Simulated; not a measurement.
# CuF2: the cost of one run

Computed with an electronic-structure code (DFT PBE, scalar-relativistic, plane waves, PAW, unless a step's input says otherwise).

1 further run of the same task is left out (set aside as unsound or not needed). Runs told in other sessions of the task aren't counted.

### 1 The starting structure

It takes space group P6/mmm (No. 191, hexagonal). Conventional cell: a = 3.751 Å, b = 3.751 Å, c = 4.474 Å, α = 90.00°, β = 90.00°, γ = 120.00°. Cu (site symmetry 6/mmm) is surrounded by 6 F at 2.17 Å. Around F (site symmetry -6m2) lie 3 F at 2.17 Å and 3 Cu at 2.17 Å.

Coordinates:

```
Cu F
1.0
     3.75054    0.00000    0.00000
    -1.87527    3.24806    0.00000
     0.00000    0.00000    4.47403
Cu F
1 2
Direct
  0.00000 0.00000 0.50000
  0.33333 0.66667 0.50000
  0.66667 0.33333 0.50000
```

The cell was relaxed beforehand at this level, from a generated guess; it is a trial structure. At a tolerance of 0.05 Å it has space group P6/mmm (No. 191); it has 18.17 Å³/atom, an uncorrected energy of -0.84 eV/atom over the elements.

### 2 Bands, states and charges

Contents of input.yaml:

```yaml
crystal:
  lattice:
    - [3.7505380726, 0.0, 0.0]
    - [-1.8752690363, 3.2480612488, 0.0]
    - [0.0, 0.0, 4.4740349459]
  atoms:
    - { symbol: Cu, position: [0.0, 0.0, 0.5], spin: 0.63 }
    - { symbol: F, position: [0.3333333333, 0.6666666667, 0.5], spin: 0.25 }
    - { symbol: F, position: [0.6666666667, 0.3333333333, 0.5], spin: 0.25 }
basis:
  ecutwfc: 420
kpoints:
  mp_grid: { grid: [12, 12, 10] }
  band_path:
    path:
      - [[0.0, 0.0, 0.0], [0.5, 0.0, 0.0], [0.33333333, 0.33333333, 0.0], [0.0, 0.0, 0.0], [0.0, 0.0, 0.5], [0.5, 0.0, 0.5], [0.33333333, 0.33333333, 0.5], [0.0, 0.0, 0.5]]
      - [[0.5, 0.0, 0.5], [0.5, 0.0, 0.0]]
      - [[0.33333333, 0.33333333, 0.5], [0.33333333, 0.33333333, 0.0]]
    npoints: 14
hamiltonian:
  xc: pbe
scf:
  occupations: { method: gaussian, width: 0.1 }
  n_extra_bands: 7
output:
  forces: true
  stress: true
  eigenvalues: true
  populations: true
  dos: { projected: true, de: 0.02, nscf_kmesh: { grid: [15, 15, 12] } }
  bader: true
magnetization:
  spin_polarized: true
checkpoint:
  read: start.run
  write: ck
  compress: false
  write_wavefunctions: false
  write_every: 100000
```

The run is started by

```sh
dft run input.yaml --threads 1 --pin off --max-ram 2560MiB --backend cpu --events-out ev --progress --plain --runs-dir out
```

**Question.** How long does this run take on 1 thread of AMD EPYC 9R45 (Zen 5), shared host, and how much memory does it need?

About 19 s, with a peak of 0.52 GiB.
